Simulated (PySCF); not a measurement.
# C₆H₇Al: runs on many settings

Which settings matter for C₆H₇Al (`[AlH2][c]1ccccc1`), and how do bad ones show?

The runs use PySCF 2.14.0, with density-fitted response routines of our own; the level of theory stands in each step. All values are computed, except where a source is named. Atoms are numbered from 0 throughout.

## Step 1: The molecule as given

14 atoms, charge 0, multiplicity 1; geometry from: GFN2-xTB.

Bonds of the start (Å): Al0–C1 1.98, C1–C2 1.40, C2–C3 1.38, C3–C4 1.39, C4–C5 1.39, C5–C6 1.38, C6–C1 1.40, Al0–H7 1.55, Al0–H8 1.55, C2–H9 1.09, C3–H10 1.08, C4–H11 1.08, C5–H12 1.08, C6–H13 1.09.

## Step 2: TDDFT and polarisability: CAM-B3LYP/6-311+G(2d,p)

Job settings and geometry (Å):

```
{"job": {"kind": "uv", "xc": "CAM-B3LYP", "basis": "6-311+G(2d,p)", "nstates": 6, "ntriplets": 0, "tda": true, "scf": {"conv": 1e-11}}, "charge": 0, "multiplicity": 1}
Al     2.722040    -0.175408     0.003589
C      0.747284     0.003356    -0.002197
C     -0.022614    -1.163229     0.085242
C     -1.405222    -1.116011     0.085150
C     -2.049723     0.107830    -0.003882
C     -1.312485     1.278112    -0.094140
C      0.070234     1.224920    -0.091227
H      3.674370     1.048256    -0.081983
H      3.370992    -1.583205     0.095828
H      0.490942    -2.118813     0.154564
H     -1.984251    -2.026661     0.154872
H     -3.129520     0.150511    -0.002755
H     -1.821581     2.229290    -0.166756
H      0.648857     2.140579    -0.158473
```

Level: TDA CAM-B3LYP/6-311+G(2d,p), vertical, gas phase, core orbitals frozen in the response.

Launch:

```sh
$ OMP_NUM_THREADS=1 python probes_run.py task.json out
```

The driver reads the jobs from task.json and runs them one after another.

Standard output:

```text
final grid: 116744 points
cycle   1  E = -475.1606096790  dE =  1.134e+00  |g| = 3.438e-01  |ddm| = 4.784e+00
cycle   2  E = -475.1751388003  dE = -1.453e-02  |g| = 2.878e-01  |ddm| = 1.221e+00
cycle   3  E = -475.1957728267  dE = -2.063e-02  |g| = 5.123e-02  |ddm| = 4.013e-01
cycle   4  E = -475.1962971425  dE = -5.243e-04  |g| = 2.945e-02  |ddm| = 1.884e-01
cycle   5  E = -475.1965213003  dE = -2.242e-04  |g| = 4.913e-03  |ddm| = 3.319e-02
cycle   6  E = -475.1965273564  dE = -6.056e-06  |g| = 9.240e-04  |ddm| = 1.635e-02
cycle   7  E = -475.1965275196  dE = -1.632e-07  |g| = 3.106e-04  |ddm| = 4.203e-03
cycle   8  E = -475.1965275423  dE = -2.273e-08  |g| = 1.048e-04  |ddm| = 1.116e-03
cycle   9  E = -475.1965275452  dE = -2.930e-09  |g| = 1.217e-05  |ddm| = 5.264e-04
cycle  10  E = -475.1965275453  dE = -6.071e-11  |g| = 5.027e-06  |ddm| = 1.003e-04
cycle  11  E = -475.1965275453  dE = -5.002e-12  |g| = 2.728e-06  |ddm| = 2.132e-05
converged SCF energy = -475.1965275453

Static polarisability (au): isotropic 94.904, principal 58.220 99.701 126.791

Singlet excitations
state   eV       nm        f      main configurations
  1   5.1200    242.2   0.00697   H->L 0.61, H-1->L+2 0.20
  2   5.1692    239.9   0.00018   H-2->L 0.96
  3   5.4094    229.2   0.24913   H-1->L 0.84, H->L 0.09
  4   5.5687    222.6   0.00005   H-3->L 0.95
  5   6.2319    199.0   0.01773   H->L+3 0.29, H-1->L+2 0.28, H->L 0.27
  6   6.5391    189.6   0.00001   H-2->L+2 0.95
```

Wall time 53 s (1 thread of Intel Xeon Platinum 8488C, shared host); peak memory 1 GiB.

Frontier orbitals and where they lie:

```
orbital     eV                       atoms
 HOMO−3  -9.89  Al0 43 %, H8 29 %, H7 26 %
 HOMO−2  -9.40   C1 35 %, Al0 23 %, C2 8 %
 HOMO−1  -8.60   C1 26 %, C4 26 %, C2 16 %
   HOMO  -8.59   C3 27 %, C6 27 %, C5 16 %
   LUMO  -0.76    Al0 73 %, C4 6 %, C1 6 %
 LUMO+1   0.64  Al0 38 %, C4 11 %, C6 11 %
 LUMO+2   0.71   C2 22 %, C5 21 %, C6 20 %
```

With each of the 6 states as a Gaussian band of 0.4 eV half-width at 1/e, the curve within the window shown has maxima at 229 nm (ε 10,000) L/(mol cm). Beyond the last state computed it falls off for lack of states. The curve at chosen wavelengths:

(nm, ε (L/mol/cm)): (181, 72), (185, 192), (188, 332), (192, 549), (196, 746), (200, 934), (203, 1161), (207, 1795), (211, 3033), (214, 4386), (218, 6536), (222, 8582), (226, 9939), (229, 10273), (233, 9771), (237, 8430), (241, 6665), (244, 5308), (248, 3685), (252, 2403), (255, 1681), (259, 1001), (263, 571), (267, 314), (270, 196), (274, 102)

Leading natural transition orbitals of singlet state 3: the hole lies on C1 36 %; C4 23 %; C2, C6 about 10 % each; the particle on Al0 43 %; H7, H8 about 12 % each; C1 9 %.

Leading natural transition orbitals of singlet state 1: the hole lies on 4 C atoms about 21 % each; the particle on Al0 30 %; C1, C4 about 14 % each; C2, C6 about 7 % each.

Further results of this job:

```
           property  computed
  dipole moment (D)      0.94
polarisability (Å³)     14.06
 HOMO–LUMO gap (eV)      7.82
      −ε(HOMO) (eV)      8.59
```

Orbitals, density, ELF and potential are computed afterwards from the orbital file.

Frontier orbitals at CAM-B3LYP/6-311+G(2d,p), with the share of their density that lies nearest to each atom:

```
orbital  energy (eV)                                                  lies on
   HOMO        -8.59           C3, C6 about 26 % each; C2, C5 about 14 % each
   LUMO        -0.76  Al0 41 %; H7, H8 about 14 % each; C1, C4 about 7 % each
```

ELF in a plane through or near 14 of the atoms.

Values, 10 rows by 14 columns:
```
0.00 0.00 0.00 0.00 0.00 0.00 0.00 0.00 0.00 0.00 0.00 0.00 0.00 0.00
0.00 0.00 0.00 0.00 0.00 0.00 0.05 0.01 0.00 0.02 0.00 0.00 0.00 0.00
0.00 0.00 0.48 0.88 0.09 0.07 0.99 0.61 0.13 0.99 0.78 0.00 0.00 0.00
0.00 0.17 1.00 1.00 0.85 0.02 0.96 0.55 0.58 0.99 0.32 0.00 0.00 0.00
0.00 0.09 0.96 0.91 0.08 0.75 0.85 0.49 0.49 0.79 0.54 0.73 0.00 0.00
0.00 0.01 0.33 0.12 0.79 0.91 0.25 0.44 0.38 0.18 1.00 0.99 0.01 0.00
0.00 0.13 1.00 1.00 0.90 0.04 0.63 0.17 0.26 0.52 0.04 0.11 0.00 0.00
0.00 0.00 0.96 1.00 0.46 0.24 1.00 0.39 0.67 1.00 0.56 0.00 0.00 0.00
0.00 0.00 0.00 0.01 0.00 0.02 0.64 0.02 0.11 0.81 0.04 0.00 0.00 0.00
0.00 0.00 0.00 0.00 0.00 0.00 0.00 0.00 0.00 0.00 0.00 0.00 0.00 0.00
```
The map spans 12.4 Å across and 9.6 Å up, centred on the molecule. Atoms in the plane (x, y in Å): Al0 (-2.7, 0.0), C1 (-0.7, 0.1), C2 (-0.1, -1.2), C3 (1.3, -1.2), C4 (2.1, 0.0), C5 (1.4, 1.2), C6 (0.0, 1.2), H7 (-3.6, 1.3), H8 (-3.5, -1.3), H9 (-0.6, -2.1), H10 (1.8, -2.2), H11 (3.1, -0.1), H12 (2.0, 2.1), H13 (-0.5, 2.2).

log10 of the density (e/Å³) in the same plane.

Values, 10 rows by 14 columns:
```
-4.0 -4.0 -4.0 -4.0 -4.0 -4.0 -4.0 -4.0 -4.0 -4.0 -4.0 -4.0 -4.0 -4.0
-4.0 -4.0 -3.7 -3.5 -3.6 -3.2 -2.6 -2.8 -3.0 -2.8 -3.3 -4.0 -4.0 -4.0
-4.0 -3.2 -2.2 -2.0 -2.3 -2.0 -0.7 -1.1 -1.4 -0.9 -1.8 -3.3 -4.0 -4.0
-3.8 -2.5 -1.0 -0.3 -1.1 -1.5  0.0  0.1  0.0  0.1 -1.4 -2.8 -4.0 -4.0
-3.7 -2.4 -0.9 -0.2 -0.4 -0.5  0.2  0.1  0.1  0.1 -0.7 -1.6 -3.2 -4.0
-3.8 -2.6 -1.2 -0.3  1.1 -0.2  0.4 -0.2 -0.3  0.7  0.2 -1.0 -2.9 -4.0
-3.8 -2.5 -0.9  0.2 -0.7 -1.2  0.1  0.5  1.2 -0.2 -1.4 -2.2 -3.6 -4.0
-4.0 -3.0 -1.7 -1.3 -1.7 -1.5  0.0 -0.7 -0.5 -0.1 -1.7 -3.3 -4.0 -4.0
-4.0 -4.0 -3.1 -2.8 -3.0 -2.6 -1.9 -2.3 -2.1 -1.8 -2.7 -3.9 -4.0 -4.0
-4.0 -4.0 -4.0 -4.0 -4.0 -4.0 -3.8 -4.0 -3.8 -3.7 -4.0 -4.0 -4.0 -4.0
```
The map spans 12.4 Å across and 9.6 Å up, centred on the molecule. Atoms in the plane (x, y in Å): Al0 (-2.7, 0.0), C1 (-0.7, 0.1), C2 (-0.1, -1.2), C3 (1.3, -1.2), C4 (2.1, 0.0), C5 (1.4, 1.2), C6 (0.0, 1.2), H7 (-3.6, 1.3), H8 (-3.5, -1.3), H9 (-0.6, -2.1), H10 (1.8, -2.2), H11 (3.1, -0.1), H12 (2.0, 2.1), H13 (-0.5, 2.2).

On the surface of density 0.002 e/bohr³ the electrostatic potential runs from -0.59 V near C3 to 3.05 V near Al0.

## Step 3: Indirect couplings: KT2/6-31++G**

Settings changed since step 2:

```diff
@@ -1,2 +1,2 @@
-{"job": {"kind": "uv", "xc": "CAM-B3LYP", "basis": "6-311+G(2d,p)", "nstates": 6, "ntriplets": 0, "tda": true, "scf": {"conv": 1e-11}}, "charge": 0, "multiplicity": 1}
+{"job": {"kind": "j", "xc": "KT2", "basis": "6-31++G**"}, "charge": 0, "multiplicity": 1}
 Al     2.722040    -0.175408     0.003589
```

With the program's defaults for keys left out, this is: KT2/6-31++G** indirect spin-spin coupling, non-relativistic, gas phase.

Standard output:

```text
coarse grid: 12480 points
cycle   1  E = -481.7836202040  dE =  7.872e-01  |g| = 4.885e-01  |ddm| = 1.471e+01
cycle   2  E = -481.6363143017  dE =  1.473e-01  |g| = 8.523e-01  |ddm| = 1.939e+01
cycle   3  E = -481.8579839118  dE = -2.217e-01  |g| = 9.486e-02  |ddm| = 1.570e+01
cycle   4  E = -481.8599197015  dE = -1.936e-03  |g| = 6.357e-02  |ddm| = 3.232e+00
cycle   5  E = -481.8610690443  dE = -1.149e-03  |g| = 1.762e-02  |ddm| = 8.468e-01
cycle   6  E = -481.8611653875  dE = -9.634e-05  |g| = 6.866e-03  |ddm| = 4.860e-01
cycle   7  E = -481.8611782893  dE = -1.290e-05  |g| = 6.387e-04  |ddm| = 4.643e-02
cycle   8  E = -481.8611784115  dE = -1.222e-07  |g| = 1.532e-04  |ddm| = 7.402e-03
final grid: 116744 points
cycle   9  E = -481.7224581755  dE = -9.960e-05  |g| = 9.423e-03  |ddm| = 1.359e+00
cycle  10  E = -481.7224131574  dE =  4.502e-05  |g| = 1.532e-02  |ddm| = 3.469e-01
cycle  11  E = -481.7224852569  dE = -7.210e-05  |g| = 1.068e-03  |ddm| = 2.799e-01
cycle  12  E = -481.7224854285  dE = -1.717e-07  |g| = 7.090e-04  |ddm| = 1.589e-02
cycle  13  E = -481.7224855834  dE = -1.548e-07  |g| = 9.851e-05  |ddm| = 1.105e-02
cycle  14  E = -481.7224855857  dE = -2.310e-09  |g| = 4.591e-05  |ddm| = 9.589e-04
cycle  15  E = -481.7224855862  dE = -5.701e-10  |g| = 3.058e-06  |ddm| = 3.302e-04
converged SCF energy = -481.7224855862

Indirect spin-spin couplings (Hz)
  i      j    bonds     total        FC       PSO       DSO        SD
  0 Al   1 C    1     87.331    89.840    -2.632     0.123         -
  0 Al   2 C    2      4.436     4.049     0.387     0.000         -
  0 Al   3 C    3      5.033     5.041     0.046    -0.055         -
  0 Al   4 C    4     -0.787    -0.815     0.081    -0.053         -
  0 Al   5 C    3      4.988     4.925     0.118    -0.055         -
  0 Al   6 C    2      4.836     4.272     0.573    -0.008         -
  0 Al   7 H    1    226.356   227.719    -1.498     0.135         -
  0 Al   8 H    1    228.667   230.052    -1.526     0.141         -
  0 Al   9 H    3      5.841     5.949    -0.185     0.077         -
  0 Al  10 H    4      1.417     1.522     0.136    -0.241         -
  0 Al  11 H    5      0.384     0.451     0.198    -0.265         -
  0 Al  12 H    4      1.736     1.822     0.159    -0.245         -
  0 Al  13 H    3      5.340     5.425    -0.118     0.033         -
  1 C    2 C    1     57.452    62.354    -5.159     0.257         -
  1 C    3 C    2     -1.870    -1.973     0.111    -0.007         -
  1 C    4 C    3      4.752     4.374     0.376     0.003         -
  1 C    5 C    2     -1.804    -1.913     0.116    -0.007         -
  1 C    6 C    1     59.920    64.774    -5.110     0.256         -
  1 C    7 H    2     15.016    15.407    -0.214    -0.177         -
  1 C    8 H    2     14.044    14.426    -0.225    -0.157         -
  1 C    9 H    2      2.670     3.773    -0.899    -0.204         -
  1 C   10 H    3      4.863     5.085     0.247    -0.469         -
  1 C   11 H    4     -1.682    -1.562     0.296    -0.416         -
  1 C   12 H    3      5.084     5.306     0.247    -0.469         -
  1 C   13 H    2      2.295     3.383    -0.874    -0.214         -
  2 C    3 C    1     69.562    74.635    -5.306     0.233         -
  2 C    4 C    2     -0.382    -0.516     0.146    -0.013         -
  2 C    5 C    3      6.499     6.036     0.462     0.001         -
  2 C    6 C    2     -2.363    -2.218    -0.147     0.002         -
  2 C    7 H    3      3.827     4.051     0.088    -0.311         -
  2 C    8 H    3     -0.233    -0.196    -0.087     0.051         -
  2 C    9 H    1    162.913   161.886     0.083     0.944         -
  2 C   10 H    2     -1.008     0.150    -0.819    -0.339         -
  2 C   11 H    3      5.893     6.148     0.251    -0.505         -
  2 C   12 H    4     -1.906    -1.780     0.309    -0.435         -
  2 C   13 H    3      7.325     7.614     0.190    -0.479         -
  3 C    4 C    1     70.894    75.892    -5.225     0.227         -
  3 C    5 C    2     -0.720    -0.748     0.047    -0.018         -
  3 C    6 C    3      6.382     5.916     0.467    -0.000         -
  3 C    7 H    4      2.196     2.342     0.097    -0.243         -
  3 C    8 H    4     -0.223    -0.158     0.082    -0.147         -
  3 C    9 H    2      0.219     1.316    -0.780    -0.317         -
  3 C   10 H    1    160.105   159.025     0.194     0.886         -
  3 C   11 H    2     -1.129     0.020    -0.800    -0.348         -
  3 C   12 H    3      5.460     5.728     0.244    -0.513         -
  3 C   13 H    4     -2.268    -2.127     0.295    -0.435         -
  4 C    5 C    1     71.034    75.999    -5.192     0.227         -
  4 C    6 C    2     -0.387    -0.520     0.147    -0.014         -
  4 C    7 H    5     -0.479    -0.364     0.081    -0.197         -
  4 C    8 H    5     -0.372    -0.262     0.081    -0.191         -
  4 C    9 H    3      6.021     6.271     0.245    -0.496         -
  4 C   10 H    2     -0.739     0.414    -0.806    -0.348         -
  4 C   11 H    1    160.100   159.087     0.139     0.874         -
  4 C   12 H    2     -0.753     0.394    -0.801    -0.346         -
  4 C   13 H    3      5.999     6.250     0.247    -0.499         -
  5 C    6 C    1     70.374    75.487    -5.344     0.232         -
  5 C    7 H    4     -0.173    -0.098     0.085    -0.160         -
  5 C    8 H    4      1.918     2.054     0.100    -0.236         -
  5 C    9 H    4     -2.215    -2.076     0.294    -0.432         -
  5 C   10 H    3      5.450     5.719     0.244    -0.513         -
  5 C   11 H    2     -1.081     0.061    -0.795    -0.347         -
  5 C   12 H    1    159.742   158.659     0.198     0.886         -
  5 C   13 H    2      0.238     1.353    -0.792    -0.322         -
  6 C    7 H    3     -1.091    -1.041    -0.055     0.005         -
  6 C    8 H    3      3.353     3.545     0.111    -0.303         -
  6 C    9 H    3      7.204     7.490     0.192    -0.478         -
  6 C   10 H    4     -1.952    -1.827     0.312    -0.436         -
  6 C   11 H    3      5.872     6.126     0.252    -0.506         -
  6 C   12 H    2     -1.074     0.095    -0.829    -0.341         -
  6 C   13 H    1    163.006   161.989     0.088     0.929         -
  7 H    8 H    2     29.649    31.366     0.324    -2.042         -
  7 H    9 H    4      0.435     1.415     0.304    -1.285         -
  7 H   10 H    5     -0.164     0.335     0.486    -0.985         -
  7 H   11 H    6     -0.219     0.153     0.478    -0.850         -
  8 H   11 H    6     -0.219     0.135     0.487    -0.841         -
  8 H   13 H    4      0.219     1.122     0.349    -1.252         -
  9 H   10 H    3      7.236     7.394     0.213    -0.371         -
  9 H   11 H    4      1.071     1.689     1.222    -1.840         -
  9 H   12 H    5      0.365     0.998     1.205    -1.838         -
  9 H   13 H    4      0.183     0.839     1.214    -1.871         -
 10 H   11 H    3      7.600     7.826     0.219    -0.445         -
 10 H   12 H    4      0.659     1.307     1.233    -1.882         -
 10 H   13 H    5      0.400     1.035     1.206    -1.842         -
 11 H   12 H    3      7.619     7.841     0.214    -0.436         -
 11 H   13 H    4      0.997     1.619     1.224    -1.846         -
 12 H   13 H    3      7.270     7.439     0.213    -0.382         -
```

Wall time 33 s (1 thread of Intel Xeon Platinum 8488C, shared host).

The basis is not made for couplings: without tight functions at the nuclei these values are rough.

Couplings of 1 Hz or more over one to four bonds, nine at most for each number, with means over like pairs (isotopes 27Al, 13C, 1H):

```
   pair  bonds  J (Hz)  Fermi contact (Hz)  dihedral (°)
 Al0–H7      1   227.5               228.9             –
  C2–H9      1   163.0               161.9             –
 C4–H11      1   160.1               159.1             –
 C3–H10      1   159.9               158.8             –
 Al0–C1      1    87.3                89.8             –
  C3–C4      1    71.0                75.9             –
  C2–C3      1    70.0                75.1             –
  C1–C2      1    58.7                63.6             –
  H7–H8      2    29.6                31.4             –
  C1–H7      2    14.5                14.9             –
 Al0–C2      2     4.6                 4.2             –
  C1–H9      2     2.5                 3.6             –
  C2–C6      2    -2.4                -2.2             –
  C1–C3      2    -1.8                -1.9             –
 C3–H11      2    -1.1                 0.0             –
 C2–H10      2    -1.0                 0.1             –
H10–H11      3     7.6                 7.8             0
 C2–H13      3     7.3                 7.6           180
 H9–H10      3     7.3                 7.4             0
  C2–C5      3     6.4                 6.0             –
  C4–H9      3     6.0                 6.3          -180
 C2–H11      3     5.9                 6.1          -180
 Al0–H9      3     5.6                 5.7             0
 C3–H12      3     5.5                 5.7           180
 Al0–C3      3     5.0                 5.0          -180
 C3–H13      4    -2.2                -2.1             –
 C2–H12      4    -1.9                -1.8             –
 C1–H11      4    -1.7                -1.6             –
Al0–H10      4     1.6                 1.7             –
 H9–H11      4     1.0                 1.7             –
```

The spin-dipole term was not solved, so all couplings lack that part.

The response was solved for the nuclei of C, H alone, so couplings that need other nuclei can be missing.

Quadrupole couplings from the field gradients of the same density:

```
atom  isotope  eQq/h (MHz)     η
 Al0     27Al         40.5  0.02
```

[end of part 1 of 2]
